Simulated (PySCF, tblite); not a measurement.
# C₃H₁₄In₂OP₂, an adsorbate on a surface model (P-capped In): infrared bands, NMR shifts, interaction energy and core binding energies, part 2 of 4

tblite 0.8.0 and PySCF 2.14.0. Atoms count from 0, parts from 1. Earlier steps stand in the parts before.

### 4 Shielding tensors: PBE0/def2-SVP+pcSseg-1

What the job is given:

```
{"job": {"kind": "nmr", "xc": "PBE0", "basis": {"default": "pcSseg-1", "In": "def2-SVP"}}, "charge": 0, "multiplicity": 1, "parts": [{"atoms": "0-8", "charge": 0, "multiplicity": 1}, {"atoms": "9-21", "charge": 0, "multiplicity": 1}]}
P     -0.557556     2.309871     0.705061
In     0.843887     0.276677     0.029726
P      2.255824    -1.251476    -1.491507
O      0.693436    -0.893788     1.785703
H     -0.612242     1.777315     1.995188
H     -1.723057     1.615076     0.321558
H      1.174564    -2.151442    -1.528437
H      1.775382    -0.578175    -2.623255
H      0.997613    -1.803025     1.778184
C      2.728314     1.629919     2.609416
In     1.569315     0.087579     3.788339
C      2.665344    -1.761114     4.376753
C     -0.358796     0.756042     4.696578
H      3.193471     1.136066     1.746426
H      3.525660     2.096290     3.188603
H      2.076966     2.428690     2.236448
H      3.215000    -1.590533     5.301259
H      3.375713    -2.052167     3.602819
H      1.965844    -2.581232     4.542418
H     -1.202728     0.304242     4.176078
H     -0.389898     0.435514     5.736503
H     -0.461850     1.841488     4.669285
```

With the program's defaults for keys left out, this is: GIAO PBE0/pcSseg-1 In:def2-SVP NMR shielding, scalar relativity only through core potentials, gas phase.

Log:

```text
coarse grid: 84328 points
cycle   1  E = -1256.0579394036  dE = -3.866e+01  |g| = 3.706e+00  |ddm| = 1.827e+01
cycle   2  E = -1147.4292263090  dE =  1.086e+02  |g| = 1.585e+01  |ddm| = 4.047e+01
cycle   3  E = -1259.9771978685  dE = -1.125e+02  |g| = 1.120e+00  |ddm| = 3.961e+01
cycle   4  E = -1260.2296514153  dE = -2.525e-01  |g| = 7.930e-01  |ddm| = 2.685e+00
cycle   5  E = -1260.4002034790  dE = -1.706e-01  |g| = 1.854e-01  |ddm| = 1.177e+00
cycle   6  E = -1260.4050992606  dE = -4.896e-03  |g| = 1.086e-01  |ddm| = 2.250e-01
cycle   7  E = -1260.4075582269  dE = -2.459e-03  |g| = 2.162e-02  |ddm| = 1.106e-01
cycle   8  E = -1260.4076571699  dE = -9.894e-05  |g| = 6.382e-03  |ddm| = 2.961e-02
cycle   9  E = -1260.4076685064  dE = -1.134e-05  |g| = 1.653e-03  |ddm| = 8.486e-03
cycle  10  E = -1260.4076693062  dE = -7.997e-07  |g| = 4.859e-04  |ddm| = 2.803e-03
final grid: 171984 points
cycle  11  E = -1260.4077216735  dE = -1.473e-07  |g| = 6.118e-04  |ddm| = 2.789e-03
cycle  12  E = -1260.4077215994  dE =  7.416e-08  |g| = 8.084e-04  |ddm| = 1.601e-03
cycle  13  E = -1260.4077217823  dE = -1.830e-07  |g| = 9.294e-05  |ddm| = 8.611e-04
cycle  14  E = -1260.4077217843  dE = -1.964e-09  |g| = 1.983e-05  |ddm| = 9.012e-05
cycle  15  E = -1260.4077217844  dE = -6.185e-11  |g| = 1.000e-05  |ddm| = 2.282e-05
converged SCF energy = -1260.4077217844

GIAO shielding tensors (ppm)
atom      isotropic    diamagn.    paramagn.     s11        s22        s33       span
  0 P      549.315     969.884    -420.569    500.307    525.661    621.976    121.669
  1 In         nan         nan         nan        nan        nan        nan        nan
  2 P      584.125     968.481    -384.356    510.289    594.922    647.163    136.874
  3 O      218.832     392.153    -173.321    129.146    253.926    273.424    144.278
  4 H       28.923      36.194      -7.271     20.397     27.924     38.448     18.052
  5 H       29.726      33.433      -3.706     24.283     26.278     38.618     14.335
  6 H       30.297      33.039      -2.743     24.259     28.061     38.570     14.310
  7 H       29.887      31.538      -1.651     23.274     27.055     39.332     16.058
  8 H       29.437      37.995      -8.558     20.192     29.189     38.931     18.739
  9 C      187.180     254.033     -66.853    174.265    192.023    195.251     20.985
 10 In         nan         nan         nan        nan        nan        nan        nan
 11 C      193.700     246.217     -52.517    184.706    197.435    198.959     14.254
 12 C      191.155     246.614     -55.459    181.473    192.561    199.432     17.960
 13 H       32.689      34.201      -1.512     27.872     32.433     37.762      9.890
 14 H       31.533      28.490       3.044     25.535     27.596     41.469     15.934
 15 H       32.028      33.884      -1.856     26.740     31.920     37.424     10.684
 16 H       31.796      25.489       6.307     25.698     27.972     41.719     16.021
 17 H       31.837      30.813       1.025     25.670     30.515     39.327     13.657
 18 H       31.725      29.742       1.983     26.293     28.776     40.106     13.812
 19 H       31.631      32.765      -1.133     26.239     30.271     38.384     12.144
 20 H       31.552      26.448       5.104     24.954     28.337     41.364     16.411
 21 H       31.595      29.565       2.029     26.204     29.510     39.071     12.867

== part 1 alone, relaxed ==
coarse grid: 38456 points
cycle   1  E = -949.0561874763  dE = -1.956e+01  |g| = 2.373e+00  |ddm| = 1.263e+01
cycle   2  E = -926.8582534161  dE =  2.220e+01  |g| = 7.915e+00  |ddm| = 2.138e+01
cycle   3  E = -950.6661941598  dE = -2.381e+01  |g| = 3.589e-01  |ddm| = 2.072e+01
cycle   4  E = -950.6583285135  dE =  7.866e-03  |g| = 4.584e-01  |ddm| = 9.607e-01
cycle   5  E = -950.7085105936  dE = -5.018e-02  |g| = 1.387e-01  |ddm| = 4.970e-01
cycle   6  E = -950.7118956273  dE = -3.385e-03  |g| = 2.174e-02  |ddm| = 1.136e-01
cycle   7  E = -950.7120039385  dE = -1.083e-04  |g| = 6.595e-03  |ddm| = 2.942e-02
cycle   8  E = -950.7120178070  dE = -1.387e-05  |g| = 1.711e-03  |ddm| = 1.244e-02
cycle   9  E = -950.7120187268  dE = -9.198e-07  |g| = 6.637e-04  |ddm| = 3.697e-03
final grid: 75968 points
cycle  10  E = -950.7120553759  dE =  3.424e-08  |g| = 7.785e-04  |ddm| = 2.258e-03
cycle  11  E = -950.7120552334  dE =  1.425e-07  |g| = 1.053e-03  |ddm| = 2.629e-03
cycle  12  E = -950.7120555755  dE = -3.421e-07  |g| = 1.727e-04  |ddm| = 1.457e-03
cycle  13  E = -950.7120555816  dE = -6.073e-09  |g| = 2.299e-05  |ddm| = 1.473e-04
cycle  14  E = -950.7120555817  dE = -1.523e-10  |g| = 1.500e-06  |ddm| = 3.089e-05
converged SCF energy = -950.7120555817

GIAO shielding tensors (ppm)
atom      isotropic    diamagn.    paramagn.     s11        s22        s33       span
  0 P      594.595     966.280    -371.685    545.666    587.989    650.131    104.465
  1 In         nan         nan         nan        nan        nan        nan        nan
  2 P      596.729     966.605    -369.876    538.118    606.255    645.814    107.696
  3 O      201.487     387.876    -186.390     43.532    263.490    297.438    253.906
  4 H       29.935      29.915       0.020     23.171     28.313     38.320     15.149
  5 H       30.345      30.155       0.190     24.381     27.687     38.967     14.586
  6 H       30.561      30.739      -0.178     24.571     28.067     39.043     14.472
  7 H       30.219      30.248      -0.029     24.025     27.827     38.805     14.780
  8 H       27.904      32.212      -4.307     21.148     22.390     40.175     19.027

== part 2 alone, relaxed ==
coarse grid: 45880 points
cycle   1  E = -308.6840168694  dE = -2.051e+01  |g| = 1.955e+00  |ddm| = 1.248e+01
cycle   2  E = -308.4610030379  dE =  2.230e-01  |g| = 2.537e+00  |ddm| = 6.028e+00
cycle   3  E = -309.6655494086  dE = -1.205e+00  |g| = 1.195e-01  |ddm| = 2.633e+00
cycle   4  E = -309.6684761873  dE = -2.927e-03  |g| = 7.207e-02  |ddm| = 2.460e-01
cycle   5  E = -309.6697412498  dE = -1.265e-03  |g| = 2.044e-02  |ddm| = 7.049e-02
cycle   6  E = -309.6698623979  dE = -1.211e-04  |g| = 1.893e-03  |ddm| = 2.225e-02
cycle   7  E = -309.6698632938  dE = -8.959e-07  |g| = 2.319e-04  |ddm| = 1.553e-03
final grid: 96016 points
cycle   8  E = -309.6698603031  dE = -1.360e-08  |g| = 2.656e-04  |ddm| = 8.340e-04
cycle   9  E = -309.6698602958  dE =  7.311e-09  |g| = 3.171e-04  |ddm| = 6.483e-04
cycle  10  E = -309.6698603217  dE = -2.597e-08  |g| = 2.080e-05  |ddm| = 3.197e-04
cycle  11  E = -309.6698603218  dE = -1.093e-10  |g| = 4.357e-06  |ddm| = 2.837e-05
converged SCF energy = -309.6698603218

GIAO shielding tensors (ppm)
atom      isotropic    diamagn.    paramagn.     s11        s22        s33       span
  0 C      184.080     247.822     -63.742    165.682    189.797    196.761     31.078
  1 In         nan         nan         nan        nan        nan        nan        nan
  2 C      184.440     247.823     -63.383    165.778    190.296    197.245     31.466
  3 C      184.376     247.819     -63.444    165.394    192.035    195.697     30.302
  4 H       31.050      29.929       1.121     25.437     28.868     38.845     13.408
  5 H       31.208      29.893       1.315     25.812     28.667     39.145     13.333
  6 H       31.500      29.781       1.719     26.660     28.165     39.674     13.013
  7 H       31.542      29.795       1.747     26.690     28.144     39.792     13.101
  8 H       31.125      29.925       1.200     25.617     28.759     39.000     13.383
  9 H       31.108      29.925       1.183     25.531     28.805     38.988     13.457
 10 H       31.436      29.843       1.593     26.346     28.371     39.590     13.244
 11 H       31.338      29.842       1.496     26.166     28.448     39.401     13.235
 12 H       31.000      29.963       1.037     25.287     28.934     38.778     13.491
```

Wall time 91 s (1 thread of Arm Neoverse V2, shared host); peak memory 1.3 GiB.

Shifts follow as δ = σ(reference) − σ, with reference shieldings (ppm) from runs at the same level and on the same kind of geometry: ¹H TMS 31.72, ¹³C TMS 186.9, ¹⁷O H2O 336.1, ³¹P H3PO4 318.4. The references are single molecules in the gas phase, so shifts against H2O, NH3, PH3, H3PO4 or CFCl3 are not on the usual liquid scales and can be off by tens of ppm.

| atoms | environment | σ (ppm) | δ (ppm) |
| --- | --- | --- | --- |
| C9 | carbon bonded to In, 3 H | 187.2 | -0.3 |
| C12 | carbon bonded to In, 3 H | 191.2 | -4.2 |
| C11 | carbon bonded to In, 3 H | 193.7 | -6.8 |
| H4 | hydrogen on a phosphorus bonded to In | 28.92 | 2.79 |
| H8 |  | 29.44 | 2.28 |
| H5 | hydrogen on a phosphorus bonded to In | 29.73 | 1.99 |
| H7 | hydrogen on a phosphorus bonded to In | 29.89 | 1.83 |
| H6 | hydrogen on a phosphorus bonded to In | 30.30 | 1.42 |
| H14 | hydrogen on a carbon bonded to In | 31.53 | 0.18 |
| H20 | hydrogen on a carbon bonded to In | 31.55 | 0.17 |
| H21 | hydrogen on a carbon bonded to In | 31.59 | 0.12 |
| H19 | hydrogen on a carbon bonded to In | 31.63 | 0.09 |
| H18 | hydrogen on a carbon bonded to In | 31.73 | -0.01 |
| H16 | hydrogen on a carbon bonded to In | 31.80 | -0.08 |
| H17 | hydrogen on a carbon bonded to In | 31.84 | -0.12 |
| H15 | hydrogen on a carbon bonded to In | 32.03 | -0.31 |
| H13 | hydrogen on a carbon bonded to In | 32.69 | -0.97 |
| P0 | phosphorus bonded to In, 2 H | 549.3 | -230.9 |
| P2 | phosphorus bonded to In, 2 H | 584.1 | -265.7 |
| O3 |  | 218.8 | 117.2 |

Atoms past Kr carry core potentials, so their printed shieldings have no meaning and are left out of the table.

Charges from the same density, by scheme (e):

| atoms | Mulliken | ESP fit |
| --- | --- | --- |
| P0 | -0.17 | -0.37 |
| In1 | 0.63 | 0.65 |
| P2 | -0.17 | -0.26 |
| O3 | -0.68 | -0.88 |
| C9 | -0.69 | -0.84 |
| In10 | 0.75 | 0.89 |
| C11 | -0.62 | -0.81 |
| C12 | -0.62 | -0.79 |

Mayer bond orders: P0–In1 0.92, In1–P2 0.91, In1–O3 0.64, C9–In10 0.82, In10–C11 0.90, In10–C12 0.89.

With diffuse functions Mulliken charges and Mayer bond orders lose their meaning; the other schemes are steadier.

Against the parts alone, each relaxed by itself:

| atom | σ alone (ppm) | σ in the cluster | shift on binding (ppm) |
| --- | --- | --- | --- |
| P0 | 594.60 | 549.31 | +45.28 |
| O3 | 201.49 | 218.83 | -17.35 |
| P2 | 596.73 | 584.12 | +12.60 |
| C11 | 184.44 | 193.70 | -9.26 |
| C12 | 184.38 | 191.16 | -6.78 |
| H13 | 31.05 | 32.69 | -1.64 |
| H8 | 27.90 | 29.44 | -1.53 |
| H4 | 29.93 | 28.92 | +1.01 |
| H17 | 31.13 | 31.84 | -0.71 |

### 5 Counterpoise and decomposition: PBE0-D3(BJ)/def2-SVP

Same as in step 4 but for these lines:

```diff
@@ -1,2 +1,2 @@
-{"job": {"kind": "nmr", "xc": "PBE0", "basis": {"default": "pcSseg-1", "In": "def2-SVP"}}, "charge": 0, "multiplicity": 1, "parts": [{"atoms": "0-8", "charge": 0, "multiplicity": 1}, {"atoms": "9-21", "charge": 0, "multiplicity": 1}]}
+{"job": {"kind": "inter", "xc": "PBE0", "basis": "def2-SVP", "disp": "d3bj", "pairs": false}, "charge": 0, "multiplicity": 1, "parts": [{"atoms": "0-8", "charge": 0, "multiplicity": 1}, {"atoms": "9-21", "charge": 0, "multiplicity": 1}]}
 P     -0.557556     2.309871     0.705061
```

With the program's defaults for keys left out, this is: PBE0-D3(BJ)/def2-SVP interaction energy, counterpoise and uncorrected, gas phase.

Log:

```text
part 1, own basis, geometry of the cluster
coarse grid: 38456 points
cycle   1  E = -948.7663755698  dE = -1.959e+01  |g| = 2.385e+00  |ddm| = 1.263e+01
cycle   2  E = -926.6278773823  dE =  2.214e+01  |g| = 8.710e+00  |ddm| = 1.619e+01
cycle   3  E = -950.3379645949  dE = -2.371e+01  |g| = 5.693e-01  |ddm| = 1.504e+01
cycle   4  E = -950.3578483150  dE = -1.988e-02  |g| = 6.401e-01  |ddm| = 1.492e+00
cycle   5  E = -950.4596056548  dE = -1.018e-01  |g| = 1.770e-01  |ddm| = 7.490e-01
cycle   6  E = -950.4658230403  dE = -6.217e-03  |g| = 3.357e-02  |ddm| = 1.848e-01
cycle   7  E = -950.4661322385  dE = -3.092e-04  |g| = 1.384e-02  |ddm| = 6.912e-02
cycle   8  E = -950.4662080876  dE = -7.585e-05  |g| = 2.487e-03  |ddm| = 2.665e-02
cycle   9  E = -950.4662102702  dE = -2.183e-06  |g| = 6.966e-04  |ddm| = 4.477e-03
final grid: 75968 points
cycle  10  E = -950.4661715985  dE =  1.140e-07  |g| = 1.120e-03  |ddm| = 2.564e-03
cycle  11  E = -950.4661708508  dE =  7.477e-07  |g| = 2.161e-03  |ddm| = 3.362e-03
cycle  12  E = -950.4661719162  dE = -1.065e-06  |g| = 1.888e-04  |ddm| = 2.024e-03
cycle  13  E = -950.4661719282  dE = -1.200e-08  |g| = 2.392e-05  |ddm| = 3.090e-04
cycle  14  E = -950.4661719285  dE = -2.110e-10  |g| = 4.650e-06  |ddm| = 4.516e-05
converged SCF energy = -950.4661719285

part 2, own basis, geometry of the cluster
coarse grid: 45880 points
cycle   1  E = -308.6161205117  dE = -2.054e+01  |g| = 1.950e+00  |ddm| = 1.262e+01
cycle   2  E = -308.4062344804  dE =  2.099e-01  |g| = 2.527e+00  |ddm| = 6.343e+00
cycle   3  E = -309.5915494703  dE = -1.185e+00  |g| = 1.250e-01  |ddm| = 2.669e+00
cycle   4  E = -309.5947024254  dE = -3.153e-03  |g| = 7.546e-02  |ddm| = 2.692e-01
cycle   5  E = -309.5961344848  dE = -1.432e-03  |g| = 2.114e-02  |ddm| = 8.798e-02
cycle   6  E = -309.5962700414  dE = -1.356e-04  |g| = 1.664e-03  |ddm| = 2.524e-02
cycle   7  E = -309.5962707567  dE = -7.153e-07  |g| = 4.296e-04  |ddm| = 2.022e-03
final grid: 96016 points
cycle   8  E = -309.5963097461  dE =  2.713e-08  |g| = 5.666e-04  |ddm| = 1.277e-03
cycle   9  E = -309.5963096521  dE =  9.401e-08  |g| = 8.030e-04  |ddm| = 1.448e-03
cycle  10  E = -309.5963098385  dE = -1.864e-07  |g| = 4.364e-05  |ddm| = 8.488e-04
cycle  11  E = -309.5963098390  dE = -5.172e-10  |g| = 5.915e-06  |ddm| = 5.735e-05
converged SCF energy = -309.5963098390

part 1, own basis, relaxed alone
coarse grid: 38456 points
cycle   1  E = -948.8329931441  dE = -1.960e+01  |g| = 2.351e+00  |ddm| = 1.263e+01
cycle   2  E = -927.7663583992  dE =  2.107e+01  |g| = 8.011e+00  |ddm| = 1.694e+01
cycle   3  E = -950.4089532045  dE = -2.264e+01  |g| = 4.088e-01  |ddm| = 1.595e+01
cycle   4  E = -950.3938398917  dE =  1.511e-02  |g| = 5.613e-01  |ddm| = 1.173e+00
cycle   5  E = -950.4706209754  dE = -7.678e-02  |g| = 1.290e-01  |ddm| = 6.102e-01
cycle   6  E = -950.4740030338  dE = -3.382e-03  |g| = 2.180e-02  |ddm| = 1.315e-01
cycle   7  E = -950.4741364736  dE = -1.334e-04  |g| = 6.701e-03  |ddm| = 3.689e-02
cycle   8  E = -950.4741528681  dE = -1.639e-05  |g| = 1.709e-03  |ddm| = 1.426e-02
cycle   9  E = -950.4741539249  dE = -1.057e-06  |g| = 5.927e-04  |ddm| = 3.893e-03
final grid: 75968 points
cycle  10  E = -950.4741800618  dE =  5.902e-08  |g| = 7.773e-04  |ddm| = 2.314e-03
cycle  11  E = -950.4741798312  dE =  2.305e-07  |g| = 1.226e-03  |ddm| = 2.827e-03
cycle  12  E = -950.4741802626  dE = -4.314e-07  |g| = 1.840e-04  |ddm| = 1.547e-03
cycle  13  E = -950.4741802715  dE = -8.907e-09  |g| = 1.695e-05  |ddm| = 2.299e-04
cycle  14  E = -950.4741802716  dE = -1.030e-10  |g| = 1.464e-06  |ddm| = 2.884e-05
converged SCF energy = -950.4741802716

part 2, own basis, relaxed alone
coarse grid: 45880 points
cycle   1  E = -308.6190283626  dE = -2.054e+01  |g| = 1.949e+00  |ddm| = 1.262e+01
cycle   2  E = -308.4078510275  dE =  2.112e-01  |g| = 2.529e+00  |ddm| = 6.339e+00
cycle   3  E = -309.5935639034  dE = -1.186e+00  |g| = 1.261e-01  |ddm| = 2.649e+00
cycle   4  E = -309.5967032721  dE = -3.139e-03  |g| = 7.719e-02  |ddm| = 2.696e-01
cycle   5  E = -309.5981919901  dE = -1.489e-03  |g| = 2.143e-02  |ddm| = 8.898e-02
cycle   6  E = -309.5983316051  dE = -1.396e-04  |g| = 1.547e-03  |ddm| = 2.556e-02
cycle   7  E = -309.5983322469  dE = -6.418e-07  |g| = 2.198e-04  |ddm| = 1.804e-03
final grid: 96016 points
cycle   8  E = -309.5983320373  dE = -9.712e-09  |g| = 2.427e-04  |ddm| = 7.950e-04
cycle   9  E = -309.5983320314  dE =  5.906e-09  |g| = 2.861e-04  |ddm| = 6.298e-04
cycle  10  E = -309.5983320532  dE = -2.175e-08  |g| = 1.814e-05  |ddm| = 3.163e-04
cycle  11  E = -309.5983320533  dE = -8.367e-11  |g| = 3.791e-06  |ddm| = 2.726e-05
converged SCF energy = -309.5983320533

cluster
final grid: 171984 points
cycle   1  E = -1260.0994362961  dE = -3.496e-02  |g| = 5.506e-02  |ddm| = 8.457e-01
cycle   2  E = -1260.0993858181  dE =  5.048e-05  |g| = 7.961e-02  |ddm| = 1.525e-01
cycle   3  E = -1260.1006565424  dE = -1.271e-03  |g| = 1.398e-02  |ddm| = 7.186e-02
cycle   4  E = -1260.1007010288  dE = -4.449e-05  |g| = 3.775e-03  |ddm| = 1.911e-02
cycle   5  E = -1260.1007054399  dE = -4.411e-06  |g| = 1.305e-03  |ddm| = 7.282e-03
cycle   6  E = -1260.1007059848  dE = -5.449e-07  |g| = 3.024e-04  |ddm| = 2.061e-03
cycle   7  E = -1260.1007060145  dE = -2.968e-08  |g| = 6.525e-05  |ddm| = 5.200e-04
cycle   8  E = -1260.1007060159  dE = -1.404e-09  |g| = 2.356e-05  |ddm| = 1.198e-04
cycle   9  E = -1260.1007060161  dE = -1.619e-10  |g| = 6.959e-06  |ddm| = 3.557e-05
converged SCF energy = -1260.1007060161

part 1 in the basis of the cluster
final grid: 171984 points
cycle   1  E = -950.4730009848  dE = -6.834e-03  |g| = 2.691e-02  |ddm| = 6.709e-01
cycle   2  E = -950.4727078447  dE =  2.931e-04  |g| = 4.961e-02  |ddm| = 7.470e-02
cycle   3  E = -950.4732138908  dE = -5.060e-04  |g| = 3.553e-03  |ddm| = 4.380e-02
cycle   4  E = -950.4732168345  dE = -2.944e-06  |g| = 1.397e-03  |ddm| = 6.662e-03
cycle   5  E = -950.4732174493  dE = -6.148e-07  |g| = 2.399e-04  |ddm| = 2.764e-03
cycle   6  E = -950.4732174710  dE = -2.167e-08  |g| = 5.356e-05  |ddm| = 5.313e-04
cycle   7  E = -950.4732174721  dE = -1.152e-09  |g| = 1.437e-05  |ddm| = 1.220e-04
cycle   8  E = -950.4732174722  dE = -7.799e-11  |g| = 4.295e-06  |ddm| = 2.854e-05
converged SCF energy = -950.4732174722

part 2 in the basis of the cluster
final grid: 171984 points
cycle   1  E = -309.5971057015  dE = -8.099e-04  |g| = 2.285e-03  |ddm| = 2.014e-01
cycle   2  E = -309.5971087688  dE = -3.067e-06  |g| = 9.359e-04  |ddm| = 1.169e-02
cycle   3  E = -309.5971089019  dE = -1.331e-07  |g| = 7.243e-04  |ddm| = 1.984e-03
cycle   4  E = -309.5971090511  dE = -1.493e-07  |g| = 1.392e-04  |ddm| = 8.859e-04
cycle   5  E = -309.5971090566  dE = -5.436e-09  |g| = 3.534e-05  |ddm| = 1.813e-04
cycle   6  E = -309.5971090569  dE = -3.274e-10  |g| = 6.646e-06  |ddm| = 4.330e-05
converged SCF energy = -309.5971090569

Interaction energy (kcal/mol)
  counterpoise      -23.782
  uncorrected       -28.717
  dispersion part    -4.719
  deformation         6.272
  binding           -17.510

Decomposition of the uncorrected value (kcal/mol)
  electrostatic     -30.263
  Pauli              29.001
  orbital           -22.736
  dispersion         -4.719

Charge of each part in the cluster: 0.075 -0.075
```

It took 64 s on 1 thread of Arm Neoverse V2, shared host; peak memory 0.87 GiB.

Contacts at this geometry (a selection, picked against the atoms' radii; other short pairs can be missing):

| atoms | distance (Å) | kind (by distance and angle) | angle (°) |
| --- | --- | --- | --- |
| In10···O3 | 2.40 | coordination | – |

The decomposition goes in steps from the parts' own densities: electrostatics between them unchanged, then the rise on making their orbitals orthogonal (called Pauli here; it holds the exchange-correlation between the parts too, so it can be small or negative at long range), then orbital relaxation, then the dispersion term. Charges of the parts share the cluster's density out in proportion to the parts' own densities.

The SCF energies in the log hold no dispersion term; the tabulated energies do.

The parts:

| part | SMILES | deformation (kcal/mol) | HOMO alone (eV) | charge in the cluster (e) |
| --- | --- | --- | --- | --- |
| 1 | [OH][In]([PH2])[PH2] | 5.01 | -6.99 | 0.075 |
| 2 | [CH3][In]([CH3])[CH3] | 1.26 | -6.88 | -0.075 |

[end of part 2 of 4]
